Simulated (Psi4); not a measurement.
# BLYP/6-31G(d) (spherical functions) run of CH6AlNO (SMILES [CH3][Al]([NH2])[OH])

Aim: the energy change on altering one bond length of CH6AlNO at BLYP/6-31G* (spherical functions), from 2 runs. 

The results are computed with Psi4 1.11.

14 further runs of the same task are left out: 13 that didn't finish, 1 set aside as unsound or not needed.

## Step 1: The molecule

CH6AlNO has 10 atoms, charge 0, and is taken as a singlet. SMILES: `[CH3][Al]([NH2])[OH]`. Geometry: relaxed at PBE0-D4/def2-TZVP. This is one conformer, not always the lowest.

Bond lengths: C1–Al2 1.941 Å, Al2–N3 1.771 Å, Al2–O4 1.701 Å, C1–H5 1.094 Å, C1–H6 1.094 Å, C1–H7 1.093 Å, N3–H8 1.007 Å, N3–H9 1.006 Å, O4–H10 0.955 Å. Some angles: C1–Al2–N3 121.8°, C1–Al2–O4 118.1°, N3–Al2–O4 120.1°, Al2–C1–H5 111.0°, Al2–C1–H6 110.9°, Al2–C1–H7 112.4°, Al2–N3–H8 123.8°, Al2–N3–H9 126.3°, Al2–O4–H10 124.7°, H5–C1–H6 106.7°.

## Step 2: Energy and forces at BLYP/6-31G(d) (spherical functions)

job.py reads:

```python
import psi4

psi4.set_memory('2200 MB')
psi4.set_num_threads(1)
psi4.set_output_file('output.dat', False)

mol = psi4.geometry("""
C
Al 1 1.94054
N 2 1.770936 1 121.77729
O 2 1.700709 3 120.13547 1 179.84048
H 1 1.093685 2 110.95664 4 54.93087
H 1 1.093892 5 106.70331 2 120.96385
H 1 1.092768 5 107.89139 6 115.5064
H 3 1.006985 2 123.81596 4 -179.92181
H 3 1.006483 8 109.89386 2 179.91628
H 4 0.954513 2 124.70489 3 -0.36498
symmetry c1
""")

psi4.set_options({
    'reference': 'rks',
    'puream': True,
    'e_convergence': 1e-09,
    'd_convergence': 1e-08,
    'scf_type': 'pk',
    'dft_radial_points': 99,
    'dft_spherical_points': 590,
})

e, wfn = psi4.gradient("blyp/6-31G*", molecule=mol, return_wfn=True)
print('gradient / Eh bohr^-1')
print(e.np.round(6))
print(f'energy = {wfn.energy():.10f} Eh')
for k, v in sorted(psi4.core.scalar_variables().items()):
    print(f'{k:45s} {v:18.10f}')
```

Launch:

```bash
$ python job.py
```

output.dat:

```text
Psi4 1.11 release

gradient() will perform analytic gradient computation.

   => Loading Basis Set <=

    Name: 6-31G*
    Role: ORBITAL
    Keyword: BASIS

         ---------------------------------------------------------
                                   SCF
                              RKS Reference
                        1 Threads,   2098 MiB Core
         ---------------------------------------------------------

  ==> Geometry <==

    Molecular point group: c1
    Full point group: C1

    Geometry (in Angstrom), charge = 0, multiplicity = 1:

       Center              X                  Y                   Z               Mass
    ------------   -----------------  -----------------  -----------------  -----------------
         C            0.001113727334    -0.007164551764    -1.937067107626    12.000000000000
         AL           0.001113727334    -0.007164551764     0.003472892374    26.981538530000
         N            0.001113727334    -1.512639888790     0.936081237664    14.003074004430
         O           -0.002981312399     1.493251907135     0.804188062204    15.994914619570
         H            0.835433709986     0.581939840502    -2.328235946858     1.007825032230
         H           -0.914432704231     0.446192425299    -2.328017092485     1.007825032230
         H            0.077197730176    -1.014638294277    -2.353420064243     1.007825032230
         H            0.004584758174    -2.429631869097     0.519989360524     1.007825032230
         H           -0.003634902115    -1.591839647018     1.939432062702     1.007825032230
         H           -0.010385238867     1.603251399474     1.752312716839     1.007825032230

  Running in c1 symmetry.

  Rotational constants: A =      0.20665  B =      0.18084  C =      0.09819 [cm^-1]
  Rotational constants: A =   6195.34448  B =   5421.47401  C =   2943.59853 [MHz]
  Nuclear repulsion =  157.806073312178654

  Charge       = 0
  Multiplicity = 1
  Electrons    = 40
  Nalpha       = 20
  Nbeta        = 20

  ==> Algorithm <==

  SCF Algorithm Type is PK.
  DIIS enabled.
  MOM disabled.
  Fractional occupation disabled.
  Guess Type is SAD.
  Energy threshold   = 1.00e-09
  Density threshold  = 1.00e-08
  Integral threshold = 1.00e-12

  ==> Primary Basis <==

  Basis Set: 6-31G*
    Blend: 6-31G*
    Number of shells: 38
    Number of basis functions: 72
    Number of Cartesian functions: 76
    Spherical Harmonics?: true
    Max angular momentum: 2

  ==> DFT Potential <==

   => LibXC <=

    Version 7.1.2

   => Composite Functional: BLYP <=

    BLYP GGA Exchange-Correlation Functional

    Deriv               =              1
    GGA                 =           TRUE
    Meta                =          FALSE

    Exchange Hybrid     =          FALSE
    MP2 Hybrid          =          FALSE

   => Exchange Functionals <=

    1.0000     XC_GGA_X_B88

   => Correlation Functionals <=

    1.0000     XC_GGA_C_LYP

   => LibXC Density Thresholds  <==

    XC_GGA_C_LYP:  1.00E-14
    XC_GGA_X_B88:  1.00E-15

   => Molecular Quadrature <=

    Radial Scheme          =       TREUTLER
    Pruning Scheme         =           NONE
    Nuclear Scheme         =       TREUTLER

    Blocking Scheme        =         OCTREE
    BS radius alpha        =              1
    Pruning alpha          =              1
    Radial Points          =             99
    Spherical Points       =            590
    Total Points           =         555426
    Total Blocks           =           3912
    Max Points             =            256
    Max Functions          =             71
    Weights Tolerance      =       1.00E-15

  ==> Integral Setup <==

  Using in-core PK algorithm.
   Calculation information:
      Number of atoms:                  10
      Number of AO shells:              38
      Number of primitives:             96
      Number of atomic orbitals:        76
      Number of basis functions:        72

      Integral cutoff                 1.00e-12
      Number of threads:                 1

  Performing in-core PK
  Using 6909012 doubles for integral storage.
  We computed 250290 shell quartets total.
  Whereas there are 274911 unique shell quartets.

  ==> DiskJK: Disk-Based J/K Matrices <==

    J tasked:                  Yes
    K tasked:                   No
    wK tasked:                  No
    Memory [MiB]:              662
    Schwarz Cutoff:          1E-12

  Cached 100.0% of DFT collocation blocks in 0.890 [GiB].

  Minimum eigenvalue in the overlap matrix is 1.7589788865E-02.
  Reciprocal condition number of the overlap matrix is 3.6780033944E-03.
    Using symmetric orthogonalization.

  ==> Pre-Iterations <==

  SCF Guess: Superposition of Atomic Densities via on-the-fly atomic UHF (no occupation information).

   -------------------------
    Irrep   Nso     Nmo
   -------------------------
     A         72      72
   -------------------------
    Total      72      72
   -------------------------

  ==> Iterations <==

                        Total Energy        Delta E     RMS |[F,P]|

   @RKS iter SAD:  -413.31819994675101   -4.13318e+02   0.00000e+00
   @RKS iter   1:  -413.19959482076843    1.18605e-01   1.99513e-02 ADIIS/DIIS
   @RKS iter   2:  -411.05076125912495    2.14883e+00   3.26199e-02 ADIIS/DIIS
   @RKS iter   3:  -414.07911341996572   -3.02835e+00   3.89639e-03 ADIIS/DIIS
   @RKS iter   4:  -414.09134901349836   -1.22356e-02   3.44785e-03 ADIIS/DIIS
   @RKS iter   5:  -414.12028993354954   -2.89409e-02   6.06895e-04 ADIIS/DIIS
   @RKS iter   6:  -414.12118384872355   -8.93915e-04   2.21591e-04 ADIIS/DIIS
   @RKS iter   7:  -414.12128511020592   -1.01261e-04   4.45862e-05 DIIS
   @RKS iter   8:  -414.12129022381259   -5.11361e-06   7.29532e-06 DIIS
   @RKS iter   9:  -414.12129038428714   -1.60475e-07   1.36371e-06 DIIS
   @RKS iter  10:  -414.12129038864089   -4.35375e-09   2.67452e-07 DIIS
   @RKS iter  11:  -414.12129038883336   -1.92472e-10   4.21027e-08 DIIS
   @RKS iter  12:  -414.12129038883745   -4.09273e-12   5.23152e-09 DIIS
  Energy and wave function converged.

  ==> Post-Iterations <==

   Electrons on quadrature grid:
      Ntotal   =   39.9999997204 ; deviation = -2.796e-07

    Orbital Energies [Eh]
    ---------------------

    Doubly Occupied:

       1A    -55.407141     2A    -18.755639     3A    -13.977468
       4A     -9.874943     5A     -3.897684     6A     -2.511651
       7A     -2.506529     8A     -2.504435     9A     -0.856753
      10A     -0.730140    11A     -0.590971    12A     -0.424475
      13A     -0.412838    14A     -0.352732    15A     -0.330304
      16A     -0.328042    17A     -0.253169    18A     -0.243301
      19A     -0.241520    20A     -0.193018

    Virtual:

      21A     -0.006888    22A      0.016294    23A      0.046433
      24A      0.062226    25A      0.117002    26A      0.127456
      27A      0.132633    28A      0.153357    29A      0.157384
      30A      0.191189    31A      0.214651    32A      0.246428
      33A      0.326379    34A      0.354661    35A      0.456875
      36A      0.504008    37A      0.526946    38A      0.629739
      39A      0.666279    40A      0.681497    41A      0.701827
      42A      0.730911    43A      0.753454    44A      0.822018
      45A      0.841280    46A      0.853461    47A      0.868362
      48A      0.888934    49A      0.935292    50A      0.940197
      51A      0.950824    52A      0.987684    53A      1.083807
      54A      1.151276    55A      1.202040    56A      1.261953
      57A      1.464945    58A      1.636327    59A      1.687782
      60A      1.715026    61A      1.725893    62A      1.836726
      63A      1.849345    64A      1.904911    65A      2.070306
      66A      2.136972    67A      2.191422    68A      2.211154
      69A      2.269624    70A      2.346487    71A      2.456319
      72A      2.504355

    Final Occupation by Irrep:
              A
    DOCC [    20 ]
    NA   [    20 ]
    NB   [    20 ]

  @RKS Final Energy:  -414.12129038883745

   => Energetics <=

    Nuclear Repulsion Energy =            157.8060733121786541
    One-Electron Energy =                -885.0368800241944882
    Two-Electron Energy =                 355.0167339015666812
    DFT Exchange-Correlation Energy =     -41.9072175783883267
    Empirical Dispersion Energy =           0.0000000000000000
    VV10 Nonlocal Energy =                  0.0000000000000000
    Total Energy =                       -414.1212903888374512

Computation Completed

Properties will be evaluated at   0.000000,   0.000000,   0.000000 [a0]

Properties computed using the SCF density matrix

 Multipole Moments:

 ------------------------------------------------------------------------------------
     Multipole            Electronic (a.u.)      Nuclear  (a.u.)        Total (a.u.)
 ------------------------------------------------------------------------------------

 L = 1.  Multiply by 2.5417464519 to convert [e a0] to [Debye]
 Dipole X            :          0.0064985           -0.0115845           -0.0050860
 Dipole Y            :          1.6415394           -2.2361443           -0.5946049
 Dipole Z            :          3.1533196           -2.6250580            0.5282617
 Magnitude           :                                                    0.7953875

 ------------------------------------------------------------------------------------

	total time  =         15 seconds =       0.25 minutes

         ------------------------------------------------------------
                                   SCF GRAD
         ------------------------------------------------------------

  ==> Geometry <==

    Molecular point group: c1
    Full point group: C1

    Geometry (in Angstrom), charge = 0, multiplicity = 1:

       Center              X                  Y                   Z               Mass
    ------------   -----------------  -----------------  -----------------  -----------------
         C            0.001113727334    -0.007164551764    -1.937067107626    12.000000000000
         AL           0.001113727334    -0.007164551764     0.003472892374    26.981538530000
         N            0.001113727334    -1.512639888790     0.936081237664    14.003074004430
         O           -0.002981312399     1.493251907135     0.804188062204    15.994914619570
         H            0.835433709986     0.581939840502    -2.328235946858     1.007825032230
         H           -0.914432704231     0.446192425299    -2.328017092485     1.007825032230
         H            0.077197730176    -1.014638294277    -2.353420064243     1.007825032230
         H            0.004584758174    -2.429631869097     0.519989360524     1.007825032230
         H           -0.003634902115    -1.591839647018     1.939432062702     1.007825032230
         H           -0.010385238867     1.603251399474     1.752312716839     1.007825032230

  Nuclear repulsion =  157.806073312178654

  ==> Basis Set <==

  Basis Set: 6-31G*
    Blend: 6-31G*
    Number of shells: 38
    Number of basis functions: 72
    Number of Cartesian functions: 76
    Spherical Harmonics?: true
    Max angular momentum: 2

  ==> DirectJKGrad: Integral-Direct SCF Gradients <==

    Gradient:                    1
    J tasked:                  Yes
    K tasked:                   No
    wK tasked:                  No
    Integrals threads:           1
    Schwarz Cutoff:          1E-12

  ==> DFT Potential <==

   => LibXC <=

    Version 7.1.2

   => Composite Functional: BLYP <=

    BLYP GGA Exchange-Correlation Functional

    Deriv               =              1
    GGA                 =           TRUE
    Meta                =          FALSE

    Exchange Hybrid     =          FALSE
    MP2 Hybrid          =          FALSE

   => Exchange Functionals <=

    1.0000     XC_GGA_X_B88

   => Correlation Functionals <=

    1.0000     XC_GGA_C_LYP

   => LibXC Density Thresholds  <==

    XC_GGA_C_LYP:  1.00E-14
    XC_GGA_X_B88:  1.00E-15

   => Molecular Quadrature <=

    Radial Scheme          =       TREUTLER
    Pruning Scheme         =           NONE
    Nuclear Scheme         =       TREUTLER

    Blocking Scheme        =         OCTREE
    BS radius alpha        =              1
    Pruning alpha          =              1
    Radial Points          =             99
    Spherical Points       =            590
    Total Points           =         555426
    Total Blocks           =           3912
    Max Points             =            256
    Max Functions          =             71
    Weights Tolerance      =       1.00E-15

  -Total Gradient:
     Atom            X                  Y                   Z
    ------   -----------------  -----------------  -----------------
       1        0.000024766856    -0.000467414316     0.000162246071
       2        0.000010592081     0.003515250612     0.006269515925
       3       -0.000022715857     0.000079278117    -0.000176582440
       4       -0.000086548222    -0.013722968093     0.010726680634
       5       -0.005037866558    -0.003225477566     0.002642522453
       6        0.005488937415    -0.002534578196     0.002594750778
       7       -0.000506528250     0.005955860907     0.003093370281
       8       -0.000051898150     0.011038934713     0.004966272848
       9        0.000049775261     0.001293677891    -0.012202978455
      10        0.000131309877    -0.001938028942    -0.018083747026

	total time  =          6 seconds =       0.10 minutes
```

The script printed:

```text
gradient / Eh bohr^-1
[[ 2.5000e-05 -4.6700e-04  1.6200e-04]
 [ 1.1000e-05  3.5150e-03  6.2700e-03]
 [-2.3000e-05  7.9000e-05 -1.7700e-04]
 [-8.7000e-05 -1.3723e-02  1.0727e-02]
 [-5.0380e-03 -3.2250e-03  2.6430e-03]
 [ 5.4890e-03 -2.5350e-03  2.5950e-03]
 [-5.0700e-04  5.9560e-03  3.0930e-03]
 [-5.2000e-05  1.1039e-02  4.9660e-03]
 [ 5.0000e-05  1.2940e-03 -1.2203e-02]
 [ 1.3100e-04 -1.9380e-03 -1.8084e-02]]
energy = -414.1212903888 Eh
CURRENT ENERGY                                   -414.1212903888
CURRENT REFERENCE ENERGY                         -414.1212903888
DD SOLVATION ENERGY                                 0.0000000000
DFT FUNCTIONAL TOTAL ENERGY                      -414.1212903888
DFT TOTAL ENERGY                                 -414.1212903888
DFT VV10 ENERGY                                     0.0000000000
DFT XC ENERGY                                     -41.9072175784
GRID ELECTRONS ALPHA                               19.9999998602
GRID ELECTRONS BETA                                19.9999998602
GRID ELECTRONS TOTAL                               39.9999997204
NUCLEAR REPULSION ENERGY                          157.8060733122
ONE-ELECTRON ENERGY                              -885.0368800242
PCM POLARIZATION ENERGY                             0.0000000000
PE ENERGY                                           0.0000000000
SCF ITERATION ENERGY                             -414.1212903888
SCF ITERATIONS                                     12.0000000000
SCF TOTAL ENERGY                                 -414.1212903888
TWO-ELECTRON ENERGY                               355.0167339016
XC GRID RADIAL POINTS                              99.0000000000
XC GRID SPHERICAL POINTS                          590.0000000000
XC GRID TOTAL POINTS                           555426.0000000000
```

Run time: 23 s. Hardware: 1 thread of Intel Xeon Platinum 8259CL at 2.50GHz (Skylake/Cascade Lake), shared host; peak memory 1.2 GiB.

[end of part 1 of 2]
